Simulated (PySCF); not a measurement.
# CoH4S4: ligand-field states, part 3 of 3

PySCF 2.14.0. Atoms count from 0. The steps go on from the part before.

## Step 8: Ligand-field states: state-averaged CASSCF (angle to the S4 axis at 80°)

What the job is given:

```
{"job": {"kind": "lf", "basis": {"metal": "x2c-TZVPall", "ligand": "x2c-SVPall"}, "nevpt": true, "reuse": true}, "charge": 0, "metal": "Co", "open_shell": "d5"}
Co     0.000000     0.000000     0.000000
S      1.497183     1.497183     0.373344
H      0.737893     2.604655     0.416756
S     -1.497183    -1.497183     0.373344
H     -0.737893    -2.604655     0.416756
S     -1.497183     1.497183    -0.373344
H     -2.604655     0.737893    -0.416756
S      1.497183    -1.497183    -0.373344
H      2.604655    -0.737893    -0.416756
```

Level: state-averaged CASSCF of the metal d shell, SC-NEVPT2 on the averaged canonical orbitals, state-interaction spin-orbit coupling.

Output:

```text
basis functions 140, electrons 95, active (5e, 5o)
start from the orbitals of the previous structure
stage 1: DIIS on the effective Fock matrix, level shift 0.30
cycle   1  E = -2984.7263573239  dE = -2.985e+03  max|g| = 1.561e+00
cycle   2  E = -2986.7856395512  dE = -2.059e+00  max|g| = 5.501e-01
cycle   3  E = -2987.0137220663  dE = -2.281e-01  max|g| = 9.920e-01
cycle   4  E = -2986.8861363108  dE =  1.276e-01  max|g| = 5.410e-01
cycle   5  E = -2986.5025786122  dE =  3.836e-01  max|g| = 8.537e-01
cycle   6  E = -2985.6876039408  dE =  8.150e-01  max|g| = 1.301e+00
cycle   7  E = -2985.2384472871  dE =  4.492e-01  max|g| = 1.482e+00
cycle   8  E = -2985.2189763330  dE =  1.947e-02  max|g| = 1.467e+00
cycle   9  E = -2985.3514961214  dE = -1.325e-01  max|g| = 1.413e+00
cycle  10  E = -2985.5430223342  dE = -1.915e-01  max|g| = 1.346e+00
...
cycle  30  E = -2987.7108393713  dE = -6.432e-07  max|g| = 1.832e-04
cycle  31  E = -2987.7108394568  dE = -8.553e-08  max|g| = 9.045e-05
cycle  32  E = -2987.7108394951  dE = -3.829e-08  max|g| = 8.024e-05
cycle  33  E = -2987.7108395307  dE = -3.554e-08  max|g| = 8.208e-05
cycle  34  E = -2987.7108395957  dE = -6.502e-08  max|g| = 1.146e-04
cycle  35  E = -2987.7108396723  dE = -7.660e-08  max|g| = 1.302e-04
cycle  36  E = -2987.7108397338  dE = -6.149e-08  max|g| = 1.053e-04
cycle  37  E = -2987.7108397480  dE = -1.422e-08  max|g| = 1.658e-04
cycle  38  E = -2987.7108397712  dE = -2.320e-08  max|g| = 3.003e-05
cycle  39  E = -2987.7108397739  dE = -2.723e-09  max|g| = 1.423e-05
cycle  40  E = -2987.7108397746  dE = -6.526e-10  max|g| = 3.084e-06
converged average energy = -2987.7108397746

 mult deg   label        CASSCF/cm-1   NEVPT2/cm-1
   4   1   4B                  0.0           0.0
   2   2   2E             -11686.7      323852.9
   4   2   4E             -25521.7      436640.5
   2   1   2G             -44036.8      645901.0
   2   1   2B             -51482.3      654330.1
   2   1   2A             -53397.4      683276.2
   4   1   4A             -66229.3      691430.1
   2   1   2B             -33692.4      706647.1
   2   1   2F             -49295.8      734088.0
   4   1   4B             -25356.8      736944.8
   2   2   2E             -65112.3      746615.8
   2   2   2E              -8519.1      757325.6
   2   1   2A             -32575.9      761986.1
   4   2   4E             -41423.0      767388.2
   2   1   2A             -12988.7      776375.0
   2   1   2B               7501.9      776535.2
   4   1   4B             -99322.2      779950.2
   2   1   2B             -87424.9      780779.7
   2   1   2G              -8626.1      781713.9
   2   2   2E              -6699.3      784220.8
   2   1   2G             -12243.9      787760.4
   2   2   2E               6200.4      790743.4
   2   2   2E             -26323.4      790947.9
   2   1   2A             -85359.0      791073.1
   2   1   2A             -85488.2      791470.9
   2   2   2E             -28283.3      792838.2
   2   1   2F             -52378.0      799272.0
   2   2   2E             -17985.5      799690.7
   2   2   2E             -96004.5      800967.6
   4   2   4E             -99032.4      801365.6
   2   2   2E             -66518.4      805322.2
   6   1   6A            -100011.6      808505.5
   2   2   2E             -86996.1      808594.5
   2   1   2B             -77267.7      810460.4
   4   2   4E             -79209.0      810703.5
   4   1   4A             -91070.4      810763.2
   2   2   2E             -72919.5      812829.5
   2   1   2B             -37961.3      813060.0
   2   1   2D              -8126.1      814573.7
   2   1   2H             -12874.3      817895.6
   2   1   2B             -87945.8      818822.4
   2   1   2B             -75457.7      824395.7
   2   1   2A             -76264.7      825154.1
   4   1   4A             -78456.9      825531.9
   4   1   4B             -76382.3      825954.9
   2   1   2B             -73488.8      826543.1
   4   1   4A             -76813.1      827384.7
   4   1   4B             -74339.6      829079.6
   2   1   2A             -65523.0      831506.1
   2   1   2A             -64566.2      831742.1
   2   1   2B             -58187.5      833051.8
   2   1   2A             -63399.5      833398.1
   4   1   4A             -63891.6      836678.3
   4   1   4G             -24292.2      837563.1
   2   1   2B             -62852.9      837685.0
   2   1   2G               7047.5      839051.4
   2   1   2H             -41738.8      840412.3
   4   2   4E             -65615.0      842093.7
   2   1   2F             -17052.9      847034.7
   2   2   2E             -58926.4      847389.1

spin-orbit levels / cm-1
      0.00  x2  4B 1.00
      0.16  x2  4B 1.00
 323795.38  x2  2E 1.00
 323910.99  x2  2E 1.00
 436455.87  x2  4E 1.00
 436579.85  x2  4E 1.00
 436702.76  x2  4E 1.00
 436824.61  x2  4E 1.00
 645896.78  x2  2G 1.00
 654329.41  x2  2B 1.00
 683277.07  x2  2A 1.00
 691426.42  x2  4A 1.00
 691430.50  x2  4A 1.00
 706642.56  x2  2B 1.00
 734079.50  x2  2F 1.00
 736934.38  x2  4B 1.00
 736937.16  x2  4B 1.00
 746441.30  x2  2E 1.00
 746802.35  x2  2E 1.00
 757174.27  x2  2E 1.00
 757461.95  x2  2E 1.00
 761995.02  x2  2A 1.00
 767179.11  x2  4E 1.00
 767320.38  x2  4E 1.00
 767447.68  x2  4E 1.00
 767561.69  x2  4E 1.00
 776385.69  x2  2A 1.00
 776536.72  x2  2B 1.00
 779933.88  x2  4B 1.00
 779936.48  x2  4B 1.00
```

Run time: 13 s. Hardware: 1 thread of Arm Neoverse V1, shared host; peak memory 0.33 GiB.

Warnings kept with the result: an active orbital is not mainly the metal shell.

An active orbital is only 4 % metal, under the run's own bar for a metal shell, so levels, ζ, ground spin and magnetism of this run may not be those of the metal's shell and are not read here.

## Step 9: Ligand-field states: state-averaged CASSCF (angle to the S4 axis at 90°)

What the job is given:

```
{"job": {"kind": "lf", "basis": {"metal": "x2c-TZVPall", "ligand": "x2c-SVPall"}, "nevpt": true, "reuse": true}, "charge": 0, "metal": "Co", "open_shell": "d5"}
Co     0.000000     0.000000     0.000000
S      1.520280     1.520280     0.000000
H      0.763675     2.630437     0.000000
S     -1.520280    -1.520280     0.000000
H     -0.763675    -2.630437     0.000000
S     -1.520280     1.520280     0.000000
H     -2.630437     0.763675     0.000000
S      1.520280    -1.520280     0.000000
H      2.630437    -0.763675     0.000000
```

Level: state-averaged CASSCF of the metal d shell, SC-NEVPT2 on the averaged canonical orbitals, state-interaction spin-orbit coupling.

Output:

```text
basis functions 140, electrons 95, active (5e, 5o)
start from the orbitals of the previous structure
stage 1: DIIS on the effective Fock matrix, level shift 0.30
cycle   1  E = -2983.9180846716  dE = -2.984e+03  max|g| = 1.685e+00
cycle   2  E = -2986.8198991167  dE = -2.902e+00  max|g| = 7.766e-01
cycle   3  E = -2986.8188764840  dE =  1.023e-03  max|g| = 2.897e-01
cycle   4  E = -2986.9615364392  dE = -1.427e-01  max|g| = 2.856e-01
cycle   5  E = -2986.9737487106  dE = -1.221e-02  max|g| = 3.585e-01
cycle   6  E = -2987.1885735660  dE = -2.148e-01  max|g| = 2.378e-01
cycle   7  E = -2987.1138035843  dE =  7.477e-02  max|g| = 4.576e-01
cycle   8  E = -2986.6144682152  dE =  4.993e-01  max|g| = 7.657e-01
cycle   9  E = -2985.9468949970  dE =  6.676e-01  max|g| = 1.138e+00
cycle  10  E = -2985.5673856396  dE =  3.795e-01  max|g| = 1.327e+00
...
cycle  42  E = -2987.7067633690  dE = -1.301e-04  max|g| = 3.490e-03
cycle  43  E = -2987.7068019584  dE = -3.859e-05  max|g| = 1.996e-03
cycle  44  E = -2987.7068085250  dE = -6.567e-06  max|g| = 5.031e-04
cycle  45  E = -2987.7068096471  dE = -1.122e-06  max|g| = 4.563e-04
cycle  46  E = -2987.7068100432  dE = -3.961e-07  max|g| = 1.790e-04
cycle  47  E = -2987.7068101879  dE = -1.447e-07  max|g| = 1.415e-04
cycle  48  E = -2987.7068102419  dE = -5.393e-08  max|g| = 1.060e-04
cycle  49  E = -2987.7068102568  dE = -1.497e-08  max|g| = 3.964e-05
cycle  50  E = -2987.7068102611  dE = -4.292e-09  max|g| = 2.814e-05
cycle  51  E = -2987.7068102624  dE = -1.243e-09  max|g| = 1.724e-05
cycle  52  E = -2987.7068102628  dE = -4.220e-10  max|g| = 8.042e-06
converged average energy = -2987.7068102628

 mult deg   label        CASSCF/cm-1   NEVPT2/cm-1
   2   2   2Eg                 0.0           0.0
   4   1   4Ag            -50258.7        4015.9
   2   1   2D              71441.6        7880.6
   2   1   2D              71429.1        8058.9
   4   1   4Bg            -46033.3       10502.2
   2   1   2Bg            -43295.8       11077.5
   2   1   2Ag            -41077.7       13486.3
   2   1   2Bg            -36680.4       14605.7
   2   1   2Bg             23456.3       14986.9
   2   1   2Ag            -39813.8       15760.8
   2   1   2F              -9093.6       20146.2
   2   1   2F              -9085.5       20150.0
   2   1   2Bg            -32059.8       27378.6
   2   1   2Ag            -31907.2       32663.5
   4   2   4Eg            -23842.9       34304.0
   2   1   2Ag            -31971.5       38177.0
   2   2   2Eg            -16217.9       38851.8
   4   2   4Eg            -19769.8       43323.0
   4   2   4Eg            -62557.5       44612.8
   2   2   2Eg            -14094.0       44941.6
   2   1   2Bg              7408.6       46236.5
   2   2   2Eg             -8816.5       46675.7
   2   2   2Eg            -52061.5       54087.7
   6   1   6Ag            -54887.1       55203.2
   2   1   2Bg            -28180.0       56569.7
   2   2   2Eg            -45883.0       58836.1
   2   2   2Eg            -21939.7       62087.9
   2   1   2Bg            -27419.2       62102.2
   2   2   2Eg            -41516.7       62916.2
   2   1   2Bg            -39287.5       63590.5
   4   1   4Bg            -38495.0       64568.2
   4   1   4Ag            -38799.9       64766.4
   2   1   2Bg             41867.5       64784.7
   2   1   2Bg             47213.6       65237.1
   2   1   2Ag            -29927.3       65624.6
   4   1   4Ag            -35827.6       69343.7
   4   1   4Bg            -32603.3       69770.2
   2   1   2Ag            -20373.2       70330.1
   4   1   4Ag            -26284.4       70864.1
   2   1   2Bg            -19496.1       71928.4
   2   1   2Bg             11796.7       72016.9
   2   1   2Ag             43738.0       73116.8
   2   1   2Ag            -26114.3       75151.5
   2   1   2Bg            -14591.2       77108.9
   2   1   2Ag             22598.2       78510.6
   2   1   2Ag            -11834.4       78803.9
   4   1   4Bg            -25181.1       79261.9
   4   1   4Ag            -25560.9       79452.8
   2   1   2Bg             -8879.1       79522.5
   2   1   2Ag            -13447.4       80479.9
   2   1   2Ag            -16326.3       80718.0
   2   1   2Bg            -20740.3       81122.3
   4   2   4Eg             -6573.8       81236.2
   2   2   2Eg              6894.2       81329.9
   2   2   2Eg             -5081.3       81867.0
   2   1   2Ag             -8640.1       82690.9
   4   2   4Eg            -13919.4       83217.4
   2   1   2Ag             28506.5       83271.1
   2   1   2Ag            -17339.8       83608.1
   2   2   2Eg             -4735.2       83713.8

spin-orbit levels / cm-1
      0.00  x2  2Eg 1.00
     31.21  x2  2Eg 0.99
   4060.64  x2  4Ag 1.00
   4074.93  x2  4Ag 0.99
   7852.30  x2  2D 0.78 2D 0.22
   8169.75  x2  2D 0.78 2D 0.22
  10513.33  x2  4Bg 0.95 2Bg 0.05
  10548.30  x2  4Bg 1.00
  11148.13  x2  2Bg 0.95 4Bg 0.05
  13522.01  x2  2Ag 1.00
  14645.16  x2  2Bg 1.00
  15001.65  x2  2Bg 1.00
  15805.52  x2  2Ag 1.00
  20184.14  x2  2F 0.54 2F 0.46
  20233.15  x2  2F 0.54 2F 0.46
  27418.62  x2  2Bg 1.00
  32681.26  x2  2Ag 0.99
  34296.74  x2  4Eg 0.99
  34323.69  x2  4Eg 0.99
  34359.35  x2  4Eg 1.00
  34404.06  x2  4Eg 1.00
  38177.65  x2  2Ag 0.96 2Eg 0.04
  38769.95  x2  2Eg 0.96 2Ag 0.04
  39052.81  x2  2Eg 1.00
  43336.06  x2  4Eg 0.98
  43349.25  x2  4Eg 0.99
  43356.55  x2  4Eg 0.99
  43363.50  x2  4Eg 0.99
  44543.39  x2  4Eg 0.98
  44613.39  x2  4Eg 0.99
```

Wall time 15 s (1 thread of Arm Neoverse V1, shared host); peak memory 0.33 GiB.

Warnings kept with the result: an active orbital is not mainly the metal shell.

An active orbital is only 51 % metal, under the run's own bar for a metal shell, so levels, ζ, ground spin and magnetism of this run may not be those of the metal's shell and are not read here.

## Step 10: Results

What follows sums up all 3 parts.

| quantity | value |
| --- | --- |
| ligand-field states | no level gives a usable value |

What this shows: Steps 2, 3, 4, 5, 6, 7, 8, 9 are set aside: its active space failed the test for the metal's shell.
